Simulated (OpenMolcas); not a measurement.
# C2HF2Si (SMILES [C]#C[SiH](F)F), step by step

Aim: a series of 8 runs (UHF/ANO-S-VDZP, CASSCF(5,5)/ANO-S-VDZP, SC-NEVPT2(5,5)/ANO-S-VDZP, MC-PDFT[ftPBE](5,5)/ANO-S-VDZP, RASPT2(5,7)/ANO-S-VDZP, CASPT2(5,5)/ANO-S-VDZP) of C2HF2Si. 

Program for the calculation: OpenMolcas 26.06.

## (1) Starting point

C2HF2Si: 6 atoms, total charge 0, spin state doublet. As SMILES, `[C]#C[SiH](F)F`. The shape is that of a PBE0-D4/def2-TZVP optimisation.

Bond lengths: C1–C2 1.211 Å, C2–Si3 1.812 Å, Si3–F4 1.580 Å, Si3–F5 1.580 Å, Si3–H6 1.468 Å. Angles: C1–C2–Si3 176.8°, C2–Si3–F4 108.8°, C2–Si3–F5 108.8°, F4–Si3–F5 107.9°, C2–Si3–H6 112.5°, F4–Si3–H6 109.4°, F5–Si3–H6 109.4°.

## (2) A single-point energy at UHF/ANO-S-VDZP (RICD fitting, scramble 0.25) (run 1)

The input, step1.inp:

```
&GATEWAY
 BASISSET
 C.ANO-S-VDZP....
 C1 0.858400 -2.085100 1.052200 angstrom
 C2 0.445300 -1.082600 0.512900 angstrom
 End of Basis
 BASISSET
 Si.ANO-S-VDZP....
 Si3 -0.183000 0.459200 -0.201300 angstrom
 End of Basis
 BASISSET
 F.ANO-S-VDZP....
 F4 -1.479900 0.138200 -1.044000 angstrom
 F5 0.904100 1.043400 -1.187100 angstrom
 End of Basis
 BASISSET
 H.ANO-S-VDZP....
 H6 -0.502800 1.463000 0.821300 angstrom
 End of Basis
 RICD

&SEWARD

&SCF
 UHF
 SPIN = 2
 SCRAMBLE = 0.25
 PRORBITALS = 1 2
```

On the command line:

```bash
$ export MOLCAS_MEM=1860
$ pymolcas step1.inp > step1.log
```

The log of the run (excerpt; [...] marks lines left out):

```text
--- Start Module: gateway ---
[...]
--- Stop Module: gateway /rc=_RC_ALL_IS_WELL_ ---
--- Start Module: seward ---
[...]
      Basis functions           79
--- Stop Module: seward /rc=_RC_ALL_IS_WELL_ ---
[...]
--- Start Module: scf ---
[...]
       Convergence after  21 Iterations
[...]
::    Total SCF energy                               -564.1693914938
[...]
      Total spin, S                                     0.6977268898
[...]
      Total electronic charge=   45.000000
      Total            charge=   -0.000000
[...]
      Dipole Moment (debye):
      Origin of the operator (angstrom)=   -0.0101   -0.0137   -0.3123
                   X=  2.9410E-01               Y= -4.4705E-01               Z=  2.0632E+00           Total=  2.1315E+00
      Quadrupole Moment (debye*angstrom):
[...]
--- Stop Module: scf /rc=_RC_ALL_IS_WELL_ ---
[...]
```

It took 8.1 s on 1 thread of Intel Xeon Platinum 8259CL at 2.50GHz (Skylake/Cascade Lake), shared host; peak memory 0.082 GiB.

## (3) The vertical excitations at CASSCF(5,5)/ANO-S-VDZP (RICD fitting, 6 states averaged) (run 2)

The input, step2.inp:

```
&GATEWAY
BasisSet
C.ANO-S-VDZP....
C1 0.858400 -2.085100 1.052200 angstrom
C2 0.445300 -1.082600 0.512900 angstrom
End of Basis
BasisSet
Si.ANO-S-VDZP....
Si3 -0.183000 0.459200 -0.201300 angstrom
End of Basis
BasisSet
F.ANO-S-VDZP....
F4 -1.479900 0.138200 -1.044000 angstrom
F5 0.904100 1.043400 -1.187100 angstrom
End of Basis
BasisSet
H.ANO-S-VDZP....
H6 -0.502800 1.463000 0.821300 angstrom
End of Basis
RICD
&SEWARD
&RASSCF
FileOrb
$CurrDir/step1.UnaOrb
Spin
2
Nactel
5 0 0
Inactive
20
Ras2
5
CIRoot
6 6 1
OrbListing
Few
OrbAppear
Compact
```

On the command line:

```bash
$ export MOLCAS_MEM=1860
$ pymolcas step2.inp > step2.log
```

The log of the run:

```text
--- Start Module: gateway ---

                                              &GATEWAY

                       available to each process: 1.9 GB of memory, 1 thread

++    Symmetry information:
      ---------------------

                    Character Table for C1

                             E
                    a        1  x, y, xy, Rz, z, xz, Ry, yz, Rx, I
--

++    Basis set information:
      ----------------------

      Basis set label: C.ANO-S...3S2P1D.

      Electronic valence basis set:
      ------------------
      Associated Effective Charge   6.000000 au
      Associated Actual Charge      6.000000 au
      Nuclear Model: Point charge

      Shell  nPrim  nBasis  Cartesian Spherical Contaminant
         s      10       3        X
         p       6       2        X
         d       3       1                 X

      Basis set label: SI.ANO-S...4S3P1D.

      Electronic valence basis set:
      ------------------
      Associated Effective Charge  14.000000 au
      Associated Actual Charge     14.000000 au
      Nuclear Model: Point charge

      Shell  nPrim  nBasis  Cartesian Spherical Contaminant
         s      13       4        X
         p      10       3        X
         d       4       1                 X

      Basis set label: F.ANO-S...3S2P1D.

      Electronic valence basis set:
      ------------------
      Associated Effective Charge   9.000000 au
      Associated Actual Charge      9.000000 au
      Nuclear Model: Point charge

      Shell  nPrim  nBasis  Cartesian Spherical Contaminant
         s      10       3        X
         p       6       2        X
         d       3       1                 X

      Basis set label: H.ANO-S...2S1P.

      Electronic valence basis set:
      ------------------
      Associated Effective Charge   1.000000 au
      Associated Actual Charge      1.000000 au
      Nuclear Model: Point charge

      Shell  nPrim  nBasis  Cartesian Spherical Contaminant
         s       7       2        X
         p       3       1        X
--

++    Molecular structure info:
      -------------------------

                    ************************************************
                    **** Cartesian Coordinates / bohr, angstrom ****
                    ************************************************

     Center  Label                x              y              z                     x              y              z
        1      C1               1.622141      -3.940268       1.988370              0.858400      -2.085100       1.052200
        2      C2               0.841495      -2.045818       0.969241              0.445300      -1.082600       0.512900
        3      SI3             -0.345820       0.867762      -0.380402             -0.183000       0.459200      -0.201300
        4      F4              -2.796606       0.261160      -1.972874             -1.479900       0.138200      -1.044000
        5      F5               1.708501       1.971740      -2.243294              0.904100       1.043400      -1.187100
        6      H6              -0.950154       2.764669       1.552032             -0.502800       1.463000       0.821300

                    ***************************************
                    *    InterNuclear Distances / bohr    *
                    ***************************************

               1 C1            2 C2            3 SI3           4 F4            5 F5            6 H6
    1 C1       0.000000
    2 C2       2.288444        0.000000
    3 SI3      5.709738        3.423478        0.000000
    4 F4       7.271092        5.216700        2.985010        0.000000
    5 F5       7.270920        5.216593        2.984857        4.826510        0.000000
    6 H6       7.194670        5.166279        2.774487        4.701266        4.701243        0.000000

                    *******************************************
                    *    InterNuclear Distances / angstrom    *
                    *******************************************

               1 C1            2 C2            3 SI3           4 F4            5 F5            6 H6
    1 C1       0.000000
    2 C2       1.210992        0.000000
    3 SI3      3.021463        1.811626        0.000000
    4 F4       3.847696        2.760559        1.579599        0.000000
    5 F5       3.847605        2.760502        1.579518        2.554079        0.000000
    6 H6       3.807255        2.733877        1.468195        2.487803        2.487791        0.000000

                    **************************************
                    *    Valence Bond Angles / degree    *
                    **************************************
                          Atom centers                 Phi
                      4 F4       3 SI3      5 F5       107.90
                      4 F4       3 SI3      6 H6       109.37
                      5 F5       3 SI3      6 H6       109.37
--

            Nuclear Potential Energy            202.61222570 au

--- Stop Module: gateway /rc=_RC_ALL_IS_WELL_ ---

--- Start Module: seward ---

                                              &SEWARD

                       available to each process: 1.9 GB of memory, 1 thread

[... 46 lines left out ...]
      Nuclear repulsion energy =  202.61222570
[... 39 lines left out ...]
      weights                                0.167 0.167 0.167 0.167 0.167 0.167
[... 19 lines left out ...]
      Title:UHF natural orbitals
[... 7 lines left out ...]
                                         RASSCF iterations: Energy and convergence statistics
[... 9 lines left out ...]
      Convergence after 13 iterations
[... 7 lines left out ...]
      Note: transformation to natural orbitals
[... 2 lines left out ...]
      printout of CI-coefficients larger than  0.05 for root  1
      energy=    -564.218206
      conf/sym  11111     Coeff  Weight
[... 6 lines left out ...]
      printout of CI-coefficients larger than  0.05 for root  2
      energy=    -564.175385
      conf/sym  11111     Coeff  Weight
[... 6 lines left out ...]
      printout of CI-coefficients larger than  0.05 for root  3
      energy=    -564.175033
      conf/sym  11111     Coeff  Weight
[... 6 lines left out ...]
      printout of CI-coefficients larger than  0.05 for root  4
      energy=    -563.945369
      conf/sym  11111     Coeff  Weight
[... 8 lines left out ...]
      printout of CI-coefficients larger than  0.05 for root  5
      energy=    -563.944395
      conf/sym  11111     Coeff  Weight
[... 6 lines left out ...]
      printout of CI-coefficients larger than  0.05 for root  6
      energy=    -563.935847
      conf/sym  11111     Coeff  Weight
[... 6 lines left out ...]
      Natural orbitals and occupation numbers for root  1
[... 2 lines left out ...]
      Natural orbitals and occupation numbers for root  2
[... 2 lines left out ...]
      Natural orbitals and occupation numbers for root  3
[... 2 lines left out ...]
      Natural orbitals and occupation numbers for root  4
[... 2 lines left out ...]
      Natural orbitals and occupation numbers for root  5
[... 2 lines left out ...]
      Natural orbitals and occupation numbers for root  6
[... 3 lines left out ...]
      *                                                    Final results                                                     *
[... 2 lines left out ...]
++    Final optimization conditions:
[... 3 lines left out ...]
      RASSCF energy for state  6                   -563.93584662
[... 9 lines left out ...]
      Final state energy(ies):
[... 2 lines left out ...]
::    RASSCF root number  1 Total energy:   -564.21820583
::    RASSCF root number  2 Total energy:   -564.17538505
::    RASSCF root number  3 Total energy:   -564.17503280
::    RASSCF root number  4 Total energy:   -563.94536945
::    RASSCF root number  5 Total energy:   -563.94439488
::    RASSCF root number  6 Total energy:   -563.93584662
[... 61 lines left out ...]
      Von Neumann Entropy (Root   1) =  1.03512
[... 30 lines left out ...]
      Dipole Moment (debye):
[... 74 lines left out ...]
      Von Neumann Entropy (Root   2) =  0.82754
[... 30 lines left out ...]
      Dipole Moment (debye):
[... 75 lines left out ...]
      Von Neumann Entropy (Root   3) =  0.82712
[... 30 lines left out ...]
      Dipole Moment (debye):
[... 75 lines left out ...]
      Von Neumann Entropy (Root   4) =  2.14331
[... 30 lines left out ...]
      Dipole Moment (debye):
[... 74 lines left out ...]
      Von Neumann Entropy (Root   5) =  2.16681
[... 30 lines left out ...]
      Dipole Moment (debye):
[... 27 lines left out ...]
      Total electronic spin=    1.000000
--

      LoProp population analysis for root number:  5
      -----------------------------------------------

++    LoProp analysis:
      ----------------

++    Static properties:
      ------------------

      LoProp Charges per center

                   C1       C2       SI3      F4       F5       H6
      Nuclear      6.0000   6.0000  14.0000   9.0000   9.0000   1.0000
      Electronic  -5.9187  -6.3530 -12.4592  -9.5547  -9.5547  -1.1598

      Total        0.0813  -0.3530   1.5408  -0.5547  -0.5547  -0.1598
--

      Natural Bond Order analysis for root number:  5

++    Natural Bond Order analysis
      ---------------------------
      Based on LoProp computed density
      -------------------------------------------------------------------------------------
      Atom A       Atom B       Bond Order
        SI3          H6             0.803
      -------------------------------------------------------------------------------------
      NBO located      1.606 electrons involved in    1 bonds.
      NBO located      0.997 non-bonded electrons on atom C1
      NBO located      0.994 non-bonded electrons on atom C2
      NBO located      0.962 non-bonded electrons on atom SI3
      NBO located      0.995 non-bonded electrons on atom SI3
      NBO located      1.000 non-bonded electrons on atom SI3
      NBO located      0.999 non-bonded electrons on atom SI3
      NBO located      0.998 non-bonded electrons on atom SI3
      NBO located      1.000 non-bonded electrons on atom F4
      NBO located      0.993 non-bonded electrons on atom F4
      NBO located      1.000 non-bonded electrons on atom F5
      NBO located      1.013 non-bonded electrons on atom F5
      The remaining   11.474 electrons are to be considered as diffuse
--

--

      Von Neumann Entropy (Root   6) =  2.15032

      Mulliken population analysis for root number:  6
      -----------------------------------------------

++    Molecular charges:
      ------------------

      Mulliken charges per centre and basis function type
      ---------------------------------------------------

                C1      C2      SI3     F4      F5      H6
      1s       1.9997  2.0001  2.0000  1.9999  1.9999  0.9946
      2s       1.3354  1.1690  2.0002  1.9446  1.9446  0.0293
      2px      0.8593  0.9336  1.9995  1.7833  1.8236  0.0002
[... 17 lines of this table left out ...]
      N-E      0.0264 -0.0767  1.0851 -0.4954 -0.4954 -0.0440

      Total electronic charge=   45.000000

      Total            charge=   -0.000000
--

      Expectation values of various properties for root number:  6
      -----------------------------------------------------------

++    Molecular properties:
      ---------------------

      Charge (e):
                      =   -0.0000
      Dipole Moment (debye):
      Origin of the operator (angstrom)=   -0.0101   -0.0137   -0.3123
                   X=  5.6883E-01               Y= -1.1254E+00               Z=  2.3491E+00           Total=  2.6662E+00
      Quadrupole Moment (debye*angstrom):
      Origin of the operator (angstrom)=   -0.0101   -0.0137   -0.3123
                  XX= -3.7632E+01              XY= -2.7420E+00              XZ=  4.3708E-01              YY= -3.1569E+01
                  YZ= -5.7962E-01              ZZ= -3.5075E+01
      In traceless form (debye*angstrom)
                  XX= -4.3097E+00              XY= -4.1131E+00              XZ=  6.5562E-01              YY=  4.7847E+00
                  YZ= -8.6943E-01              ZZ= -4.7499E-01
--

      Mulliken spin population analysis for root number:  6
      ---------------------------------------------------

++    Molecular charges:
      ------------------

      Mulliken spin population per centre and basis function type
      ---------------------------------------------------

                C1      C2      SI3     F4      F5      H6
      1s       0.0000  0.0000  0.0000 -0.0000 -0.0000  0.0024
      2s       0.1690  0.0024  0.0000  0.0001  0.0001 -0.0002
      2px      0.1416  0.0952 -0.0000  0.0008  0.0001  0.0001
[... 15 lines of this table left out ...]
      Total    0.6661  0.2711  0.0601  0.0002  0.0002  0.0022

      Total electronic spin=    1.000000
--

      LoProp population analysis for root number:  6
      -----------------------------------------------

++    LoProp analysis:
      ----------------

++    Static properties:
      ------------------

      LoProp Charges per center

                   C1       C2       SI3      F4       F5       H6
      Nuclear      6.0000   6.0000  14.0000   9.0000   9.0000   1.0000
      Electronic  -5.8340  -6.4340 -12.4607  -9.5548  -9.5548  -1.1617

      Total        0.1660  -0.4340   1.5393  -0.5548  -0.5548  -0.1617
--

      Natural Bond Order analysis for root number:  6

++    Natural Bond Order analysis
      ---------------------------
      Based on LoProp computed density
      -------------------------------------------------------------------------------------
      Atom A       Atom B       Bond Order
        SI3          H6             0.803
      -------------------------------------------------------------------------------------
      NBO located      1.606 electrons involved in    1 bonds.
      NBO located      0.997 non-bonded electrons on atom C1
      NBO located      0.994 non-bonded electrons on atom C2
      NBO located      0.962 non-bonded electrons on atom SI3
      NBO located      0.995 non-bonded electrons on atom SI3
      NBO located      1.000 non-bonded electrons on atom SI3
      NBO located      0.999 non-bonded electrons on atom SI3
      NBO located      0.998 non-bonded electrons on atom SI3
      NBO located      1.000 non-bonded electrons on atom F4
      NBO located      0.993 non-bonded electrons on atom F4
      NBO located      1.000 non-bonded electrons on atom F5
      NBO located      1.013 non-bonded electrons on atom F5
      The remaining   11.486 electrons are to be considered as diffuse
--

--

      Average orbitals are written to the RASORB file
      Natural orbitals for root   1 are written to the RASORB.1 file
      Natural orbitals for root   2 are written to the RASORB.2 file
      Natural orbitals for root   3 are written to the RASORB.3 file
      Natural orbitals for root   4 are written to the RASORB.4 file
      Natural orbitals for root   5 are written to the RASORB.5 file
      Natural orbitals for root   6 are written to the RASORB.6 file
      Spin density orbitals for root   1 are written to the SPDORB.1 file
      Spin density orbitals for root   2 are written to the SPDORB.2 file
      Spin density orbitals for root   3 are written to the SPDORB.3 file
      Spin density orbitals for root   4 are written to the SPDORB.4 file
      Spin density orbitals for root   5 are written to the SPDORB.5 file
      Spin density orbitals for root   6 are written to the SPDORB.6 file

--- Stop Module: rasscf /rc=_RC_ALL_IS_WELL_ ---
           step2.LoProp.molden step2.RasOrb step2.RasOrb.1 step2.RasOrb.2 step2.RasOrb.3 step2.RasOrb.4 step2.RasOrb.5 step2.RasOrb.6 step2.rasscf.h5 step2.SpdOrb.1 step2.SpdOrb.2
           step2.SpdOrb.3 step2.SpdOrb.4 step2.SpdOrb.5 step2.SpdOrb.6 xmldump
--- Module rasscf spent 6 seconds ---

.##################.
.# Happy landing! #.
.##################.

    Timing: Wall=8.73 User=7.95 System=0.59
```

Wall time 9.3 s (1 thread of Intel Xeon Platinum 8259CL at 2.50GHz (Skylake/Cascade Lake), shared host); peak memory 0.084 GiB.

The roots found:

| excited state | energy (eV) |
| --- | --- |
| 1 | 1.165 |
| 2 | 1.175 |
| 3 | 7.424 |
| 4 | 7.451 |
| 5 | 7.683 |

Runs 3 to 4 aren't shown in full; the table further down has their settings and results.

## (4) The excited states at RASPT2(5,7)/ANO-S-VDZP (RICD fitting, ipea shift 0.25 Eh, pt2 variant SS, 6 states averaged) (run 5)

The input, step5.inp:

```
* C2HF2Si RASPT2
>>> EXPORT MOLCAS_PRINT=2

&GATEWAY
  BasisSet
  C.ANO-S-VDZP....
  C1 0.858400 -2.085100 1.052200 angstrom
  C2 0.445300 -1.082600 0.512900 angstrom
  End of Basis
  BasisSet
  Si.ANO-S-VDZP....
  Si3 -0.183000 0.459200 -0.201300 angstrom
  End of Basis
  BasisSet
  F.ANO-S-VDZP....
  F4 -1.479900 0.138200 -1.044000 angstrom
  F5 0.904100 1.043400 -1.187100 angstrom
  End of Basis
  BasisSet
  H.ANO-S-VDZP....
  H6 -0.502800 1.463000 0.821300 angstrom
  End of Basis
  RICD

&SEWARD

&RASSCF
  FileOrb=$CurrDir/step2.RasOrb
  Spin=2
  Nactel=5 1 1
  Inactive=20
  Ras1=1
  Ras2=4
  Ras3=2
  CIRoot=6 6 1
  OrbListing=Few
  OrbAppear=Compact

&CASPT2
  Multistate=all
  NoMultistate
```

On the command line:

```bash
$ export MOLCAS_MEM=1860
$ pymolcas step5.inp > step5.log
```

The log of the run (excerpt; [...] marks lines left out):

```text
--- Start Module: gateway ---
[...]
--- Stop Module: gateway /rc=_RC_ALL_IS_WELL_ ---
[...]
      Basis functions           79
[...]
--- Start Module: rasscf ---
[...]
      Number of active orbitals                  7
[...]
      Spin quantum number                      0.5
[...]
      Active orbitals                            7
[...]
      Number of CSFs                           175
[...]
      Number of root(s) required                 6
[...]
      Convergence after 60 iterations
[...]
      printout of CI-coefficients larger than  0.05 for root  1
      energy=    -564.224137
      conf/sym  1111111     Coeff  Weight
             1  22u0000  -0.83499 0.69721
             6  22000u0   0.08929 0.00797
             8  2udu000  -0.16342 0.02671
            13  u2d0u00   0.34510 0.11910
            29  u2u0d00  -0.31333 0.09817
            53  u200du0   0.08911 0.00794
[...]
      Natural orbitals and occupation numbers for root  1
      sym 1:   1.930877   1.914052   0.996486   0.085409   0.069075   0.003582   0.000519
      Natural orbitals and occupation numbers for root  2
      sym 1:   1.972662   0.988972   1.946182   0.038270   0.040266   0.011826   0.001823
      Natural orbitals and occupation numbers for root  3
      sym 1:   1.005933   1.948082   1.939050   0.059006   0.037466   0.010221   0.000241
      Natural orbitals and occupation numbers for root  4
      sym 1:   1.975140   0.991273   0.997136   0.022927   0.999759   0.002973   0.010793
      Natural orbitals and occupation numbers for root  5
      sym 1:   1.085875   1.898559   0.995245   0.100908   0.909833   0.003038   0.006542
      Natural orbitals and occupation numbers for root  6
      sym 1:   1.065985   0.944151   1.941322   0.093413   0.933570   0.013802   0.007757
      ************************************************************************************************************************
      *                                                    Final results                                                     *
[...]
::    RASSCF root number  1 Total energy:   -564.22413715
::    RASSCF root number  2 Total energy:   -564.19536694
[...]
      Total electronic charge=   45.000000
      Total            charge=   -0.000000
[...]
::    CASPT2 Root  3     Total energy:   -564.81527030
::    CASPT2 Root  4     Total energy:   -564.60484474
::    CASPT2 Root  5     Total energy:   -564.60672783
::    CASPT2 Root  6     Total energy:   -564.59050008
[...]
```

Run time: 45 s. Hardware: 1 thread of Intel Xeon Platinum 8259CL at 2.50GHz (Skylake/Cascade Lake), shared host; peak memory 0.084 GiB.

The roots found:

| excited state | energy (eV) |
| --- | --- |
| 1 | 0.953 |
| 2 | 1.362 |
| 3 | 7.088 |
| 4 | 7.037 |
| 5 | 7.479 |

Runs 6 to 7 aren't shown in full; the table further down has their settings and results.

(Continued in part 2 of 2.)
